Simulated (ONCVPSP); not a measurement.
# Copper: generating and testing an ONCV potential

Aim: build the potential from the settings below, then test how well it stands in for the atom: other configurations, scattering, ghost states and the plane-wave cutoff that it needs.

Method: ONCVPSP 4.0.1.1 (patched build), PBE, scalar-relativistic.

**1. Settings**

The settings as typed:

| Item | Value |
| --- | --- |
| element | copper (Cu, Z = 29) |
| type | optimised norm-conserving Vanderbilt (ONCV) |
| frozen core | [Ar] |
| valence charge | 11 |
| reference configuration | 3d10 4s1 |
| partial waves | 4s: rc 2.30 bohr, ncon 4, nbas 8, qcut 3.6 1/bohr, 2 projectors, debl 1.7 Ha; p scattering state at 0.13 Ha: rc 2.40 bohr, ncon 4, nbas 8, qcut 3.6 1/bohr, 1 projector; 3d: rc 0.85 bohr, ncon 4, nbas 8, qcut 15.8 1/bohr, local |
| local potential | the d channel |
| core correction | Teter function, fcfact 2.75, rcfact 1.7 |

The outer shells as boxes (Hund's rule for the drawing; the calculation is spin-unpolarised):

```
[Ar] core
3d [↑↓][↑↓][↑↓][↑↓][↑↓]
4s [↑ ]
```

**2. The generation run**

The input, Cu.dat:

```
# ATOM AND REFERENCE CONFIGURATION
# atsym  z   nc   nv     iexc    psfile
  Cu 29.00    5    2        4      upf
#
#   n    l    f
    1    0    2.00
    2    0    2.00
    2    1    6.00
    3    0    2.00
    3    1    6.00
    3    2   10.00
    4    0    1.00
#
# PSEUDOPOTENTIAL AND OPTIMIZATION
# lmax
    2
#
#   l,   rc,      ep,       ncon, nbas, qcut
    0    2.30    0.00    4    8    3.60
    1    2.40    0.13    4    8    3.60
    2    0.85    0.00    4    8   15.80
#
# LOCAL POTENTIAL
# lloc, lpopt,  rc(5),   dvloc0
    2    5    0.85    0.00
#
# VANDERBILT-KLEINMAN-BYLANDER PROJECTORs
# l, nproj, debl
    0    2    1.70
    1    1    2.90
    2    0    3.20
#
# MODEL CORE CHARGE
# icmod, fcfact, rcfact
    3    2.75    1.70
#
# LOG DERIVATIVE ANALYSIS
# epsh1, epsh2, depsh
   -2.00    5.00    0.02
#
# OUTPUT GRID
# rlmax, drl
    6.00    0.01
#
# TEST CONFIGURATIONS
# ncnf
    4
# nvcnf
#   n    l    f
    2
    3    2   10.00
    4    0    0.00
#
    2
    3    2    9.00
    4    0    0.00
#
    2
    3    2    8.00
    4    0    0.00
#
    3
    3    2   10.00
    4    0    0.00
    4    1    1.00
#
```

The run is started by

```bash
$ oncvpsp.x < Cu.dat > Cu.out
```

Output in Cu.out (without the consistency checks and plot data):

```text
ONCVPSP  (Optimized Norm-Conservinng Vanderbilt PSeudopotential)
scalar-relativistic version 4.0.1.1, modified

#   n    l    f        energy (Ha)
    1    0    2.00    -3.2527452E+02
    2    0    2.00    -3.9045224E+01
    2    1    6.00    -3.3698282E+01
    3    0    2.00    -4.2152924E+00
    3    1    6.00    -2.6512387E+00
    3    2   10.00    -1.8516466E-01
    4    0    1.00    -1.6941097E-01

Reference configufation results
  iterations    31
  all-electron total energy (Ha)   -1.65484922D+03

Begin loop to  construct optimized pseudo wave functions
and semi-local pseudopoentials for all angular momenta

   Wellstate for l =  0  n =  6
     eigenvalue =   1.5306
     asymptotic potential =   2.0306
     half-point radius =  4.7881

Calculating optimized projector #   1

 for l=   0

    Fraction of norm inside rc  0.345082
    Optimizing pswf for qcut=   3.60 a_B^-1,  ecut=   6.48 Ha
    Residual kinetic energy error=  9.58D-05 Ha

    Energy error per electron        Cutoff
         Ha          eV             Ha
         0.01000     0.27211        2.87
         0.00100     0.02721        4.78
         0.00010     0.00272        6.94
         0.00001     0.00027       27.65

Calculating optimized projector #   2

 for l=   0

    Fraction of norm inside rc  0.132277
    Optimizing pswf for qcut=   3.60 a_B^-1,  ecut=   6.48 Ha
    Residual kinetic energy error=  7.13D-04 Ha

    Energy error per electron        Cutoff
         Ha          eV             Ha
         0.01000     0.27211        4.70
         0.00100     0.02721        6.33
         0.00010     0.00272       13.20
         0.00001     0.00027       33.28

   Wellstate for l =  1  n =  4
     eigenvalue =   0.1300
     asymptotic potential =   0.6300
     half-point radius =  3.9068

Calculating optimized projector #   1

 for l=   1

    Fraction of norm inside rc  0.371135
    Optimizing pswf for qcut=   3.59 a_B^-1,  ecut=   6.45 Ha
    Residual kinetic energy error=  1.00D-04 Ha

    Energy error per electron        Cutoff
         Ha          eV             Ha
         0.01000     0.27211        1.38
         0.00100     0.02721        3.65
         0.00010     0.00272        6.65
         0.00001     0.00027       28.90

Calculating optimized projector #   1

 for l=   2

    Fraction of norm inside rc  0.491500
    Optimizing pswf for qcut=  15.81 a_B^-1,  ecut= 124.91 Ha
    Residual kinetic energy error=  1.33D-04 Ha

    Energy error per electron        Cutoff
         Ha          eV             Ha
         0.01000     0.27211       92.81
         0.00100     0.02721      110.22
         0.00010     0.00272      135.00
         0.00001     0.00027      572.53

Construct Vanderbilt / Kleinmman-Bylander projectors

B matrix Hermiticity error, ll=   0
   1   2   -6.1441E-05

  Orthonormal projector coefficients  1.1983E+01  5.3972E-01

Model core correction analysis
  based on d2Exc/dn_idn_j

d2excae - all-electron derivatives

   -2.460790D-02   -7.274296D-03
   -7.272240D-03   -3.482237D-02

d2excps - pseudofunction derivatives with no core correction

   -4.016035D-02   -7.790301D-03
   -7.787689D-03   -3.577791D-02

rms 2nd derivative error    7.799416E-03

rmatch, rhocmatch    0.9114    8.8131

Teter function model core charge with specified parameters

d2excps - pseudofunction derivatives with core correction

   -2.948403D-02   -6.727923D-03
   -6.726338D-03   -3.364943D-02

rms 2nd derivative error    2.537172E-03

Pseudoatom total energy  -50.453159

Diagnostic tests using Vanderbilt-Kleinman-Bylander pseudopotentials
  1 or more projectors used as specified by nproj input data

   l    rcore       rmatch      e in        delta e   norm test  slope test

   0   2.3034987   2.3734379  -0.1694110  -0.0000005   1.0000145   1.0000326
   0   2.3034987   2.3734379   1.5305890   0.0000034   1.0001638   1.0001638

   1   2.4020046   2.4749346   0.1300000   0.0000009   1.0000005   1.0000005

   2   0.8533421   0.8792514  -0.1851647   0.0000119   1.0000078   0.9999972

 Testing for bound ghosts
   n   l    E NL Schr. Eq   E Basis Diag.   E Cutoff

       0                      -17.622622     49.13  WARNING - GHOST(-)
   1   0       -0.169411       -0.163824     49.13

       1                       -8.002487     38.23  WARNING - GHOST(-)
   2   1       -0.025664        0.006453     38.23

 Testing for highly-localized positive-energy ghosts
       l    <radius>/rc     E Basis Diag.   E Cutoff

       0        0.822732        3.942258     49.13  WARNING - GHOST(+)

Test configuration 0

   n   l     f        eae           eps        diff
   1   0  2.0000 -325.27451999
   2   0  2.0000  -39.04522397
   2   1  6.0000  -33.69828223
   3   0  2.0000   -4.21529237
   3   1  6.0000   -2.65123870
   3   2 10.0000   -0.18516466   -0.18515275    1.19D-05
   4   0  1.0000   -0.16941097   -0.16941148   -5.11D-07

    Total energies and differences
      AE_ref= -1.65484922D+03  AE_tst= -1.65484922D+03  dif=  0.00D+00
      PS_ref= -5.04531588D+01  PS_tst= -5.04531588D+01  dif= -9.24D-14
      PSP excitation error=  9.24D-14

Test configuration 1

   n   l     f        eae           eps        diff
   1   0  2.0000 -325.59186900
   2   0  2.0000  -39.35290449
   2   1  6.0000  -34.00678728
   3   0  2.0000   -4.53200588
   3   1  6.0000   -2.96913099
   3   2 10.0000   -0.50194273   -0.50213955   -1.97D-04

    Total energies and differences
      AE_ref= -1.65484922D+03  AE_tst= -1.65454971D+03  dif=  3.00D-01
      PS_ref= -5.04531588D+01  PS_tst= -5.01524823D+01  dif=  3.01D-01
      PSP excitation error= -1.16D-03

Test configuration 2

   n   l     f        eae           eps        diff
   1   0  2.0000 -326.21755518
   2   0  2.0000  -39.99094519
   2   1  6.0000  -34.64342349
   3   0  2.0000   -5.15541721
   3   1  6.0000   -3.58743895
   3   2  9.0000   -1.08881248   -1.09812231   -9.31D-03

    Total energies and differences
      AE_ref= -1.65484922D+03  AE_tst= -1.65376575D+03  dif=  1.08D+00
      PS_ref= -5.04531588D+01  PS_tst= -4.93647315D+01  dif=  1.09D+00
      PSP excitation error= -4.96D-03

Test configuration 3

psatom: WARNING lschvkbb convergence error n,l,iter=   3   2   3
ea(ii),et,emin,emax -1.851528E-01 -2.036680E-01 -2.036680E-01 -2.036680E-01
run_config: WARNING for fully non-local PS atom, stg. 1
 WARNING no output for configuration 4

Test configuration 4

   n   l     f        eae           eps        diff
   1   0  2.0000 -325.35257577
   2   0  2.0000  -39.11764987
   2   1  6.0000  -33.77112875
   3   0  2.0000   -4.29346797
   3   1  6.0000   -2.73003682
   3   2 10.0000   -0.26287165   -0.26270114    1.71D-04
   4   1  1.0000   -0.06302347   -0.06324957   -2.26D-04

    Total energies and differences
      AE_ref= -1.65484922D+03  AE_tst= -1.65469714D+03  dif=  1.52D-01
      PS_ref= -5.04531588D+01  PS_tst= -5.03007076D+01  dif=  1.52D-01
      PSP excitation error= -3.69D-04
```

Wall time 3.8 s (1 thread of Neoverse-N1, shared host).

Partial waves on a coarse radial grid (AE all-electron, PS pseudo):

```csv
r (bohr),4s AE,4s PS
0.120,0.1246,0.0104
0.240,0.0715,0.0229
0.360,-0.1325,0.0397
0.480,-0.2426,0.0624
0.600,-0.2376,0.0924
0.720,-0.1591,0.1302
0.840,-0.0475,0.1750
0.960,0.0715,0.2254
1.080,0.1843,0.2793
1.200,0.2844,0.3347
1.320,0.3696,0.3898
1.440,0.4398,0.4428
1.560,0.4960,0.4915
1.680,0.5397,0.5340
1.800,0.5724,0.5683
1.920,0.5955,0.5936
2.040,0.6105,0.6099
2.160,0.6185,0.6184
2.280,0.6207,0.6207
2.400,0.6181,0.6181
2.520,0.6114,0.6114
2.640,0.6015,0.6015
2.760,0.5889,0.5889
2.880,0.5741,0.5741
3.000,0.5577,0.5577
3.120,0.5401,0.5400
```

Densities times 4π (e/bohr³); a dash where the program caps the true core:

| r (bohr) | pseudo valence | true core | model core |
| --- | --- | --- | --- |
| 0.120 | 2.254 | – | 23.78 |
| 0.360 | 43.04 | 89.77 | 20.42 |
| 0.600 | 28.67 | 36.33 | 14.98 |
| 0.840 | 11.3 | 12.77 | 9.297 |
| 1.080 | 4.894 | 3.52 | 4.797 |
| 1.320 | 2.278 | 0.9139 | 1.997 |
| 1.560 | 1.157 | 0.2364 | 0.6362 |
| 1.800 | 0.6394 | 0.0619 | 0.139 |
| 2.040 | 0.378 | 0.01654 | 0.01561 |
| 2.280 | 0.2346 | 0.004501 | 0.0001154 |
| 2.520 | 0.1509 | 0.001246 | 0.0004754 |
| 2.760 | 0.09975 | 0.0003505 | 0.0002881 |
| 3.000 | 0.06719 | 9.983e-05 | 1.686e-05 |

**3. Transferability, from the output's test configurations**

1 test gave no usable energy difference (3d8 4s0).

The tests as a table, with energies relative to 3d10 4s1.

| valence configuration | charge | ΔE all-electron (eV) | error AE − PS (meV) |
| --- | --- | --- | --- |
| 3d10 4s0 | +1 | 8.150 | -32 |
| 3d9 4s0 | +2 | 29.483 | -135 |
| 3d10 4s0 4p1 | 0 | 4.138 | -10 |

**4. Scattering by logarithmic derivatives**

Taken from the files of the generation run. The phase is arctan(r·R′/R) of the radial function R, unwrapped, with energies in Ha. A pole is an energy at which the radial function vanishes at the test radius. The pseudo phase is shifted by a multiple of π to meet the all-electron one at the reference energy. Levels narrower than the energy grid can be missing from the poles. The last column is the largest difference on the grid between −0.5 and +0.5 Ha.

| channel | radius (bohr) | reference (Ha) | poles AE | poles PS | window around the reference with phases within 0.05 rad (Ha) | largest difference near zero (rad) |
| --- | --- | --- | --- | --- | --- | --- |
| s | 2.33 | -0.17 | 1.03 | 1.02, 4.03 | below 2.7 | 0.000 |
| p | 2.43 | 0.13 | 1.42 | 1.30, 4.18 | below 1.6 | 0.008 |
| d | 0.86 | -0.19 | 3.55 | 3.85 | the whole range | 0.001 |

Phases (rad) along the scan:

| E (Ha) | p AE | p PS | s AE | s PS |
| --- | --- | --- | --- | --- |
| -1.98 | 1.300 | 1.295 | 1.248 | 1.248 |
| -1.62 | 1.258 | 1.253 | 1.186 | 1.185 |
| -1.26 | 1.196 | 1.190 | 1.079 | 1.078 |
| -0.90 | 1.088 | 1.082 | 0.852 | 0.852 |
| -0.54 | 0.860 | 0.852 | 0.228 | 0.227 |
| -0.18 | 0.221 | 0.215 | -0.799 | -0.799 |
| 0.18 | -0.809 | -0.809 | -1.254 | -1.255 |
| 0.54 | -1.254 | -1.259 | -1.438 | -1.439 |
| 0.90 | -1.434 | -1.446 | -1.542 | -1.542 |
| 1.26 | -1.536 | -1.560 | -1.619 | -1.620 |
| 1.62 | -1.613 | -1.663 | -1.693 | -1.693 |
| 1.98 | -1.689 | -1.821 | -1.785 | -1.786 |
| 2.34 | -1.788 | -2.404 | -1.938 | -1.944 |
| 2.70 | -1.979 | -4.144 | -2.323 | -2.377 |
| 3.06 | -2.599 | -4.492 | -3.449 | -3.681 |
| 3.42 | -3.924 | -4.602 | -4.188 | -4.335 |
| 3.78 | -4.357 | -4.663 | -4.419 | -4.563 |
| 4.14 | -4.503 | -4.708 | -4.523 | -4.826 |
| 4.50 | -4.577 | -4.748 | -4.583 | -7.374 |
| 4.86 | -4.624 | -4.790 | -4.625 | -7.658 |

**5. Plane-wave cutoff and ghosts**

Read off the output, the cutoffs (Ha) at which the residual kinetic energy of the hardest occupied pseudo-wave falls to 1 and 0.1 mHa per electron: 110 Ha and 135 Ha.

The program's own ghost test: GHOST(-) flagged for s at -479.5 eV, p at -217.8 eV; GHOST(+) flagged for s at 107.3 eV.

Cutoff (Ha) at which the first wave of each channel reaches a given error (Ha per electron):

```csv
error,s,p,d
1.0e-02,2.9,1.4,92.8
3.2e-03,3.9,2.0,102.0
1.0e-03,4.8,3.7,110.2
3.2e-04,5.6,5.0,117.6
1.0e-04,6.9,6.6,135.0
3.2e-05,12.4,14.3,304.1
1.0e-05,27.7,28.9,572.5
```

**6. Outcome**

| quantity | value |
| --- | --- |
| cutoffs for 1 and 0.1 mHa per electron, occupied waves | 110 Ha and 135 Ha |
| bound ghosts | s at -479.54 eV, p at -217.76 eV |
| GHOST(+) flags | s at 107 eV |
| largest test error (AE − PS) | -135 meV, for 3d9 4s0 (1 test unsolved) |
| largest phase difference near zero energy, channels read | 0.008 rad |
| rms error of d²Exc/dn², without and with the model core | 7.80 and 2.54 mHa |

It has a bound ghost (s, p), a state that the atom doesn't have, and that rules the file out. By total energies transferability is poor: the largest error is 135 meV on 29.5 eV, for 3d9 4s0. Of the tests 1 gave no usable energy difference, which is a warning in itself. The potential is very hard: the looser tolerance needs 110 Ha. At the looser tolerance the 3d wave is the slowest; 4s needs 5 Ha. Near zero energy the phases of the channels with partial waves agree within 0.008 rad. The program also flags highly localised states, GHOST(+) (s). These are tests on the free atom; a crystal test is still owed.
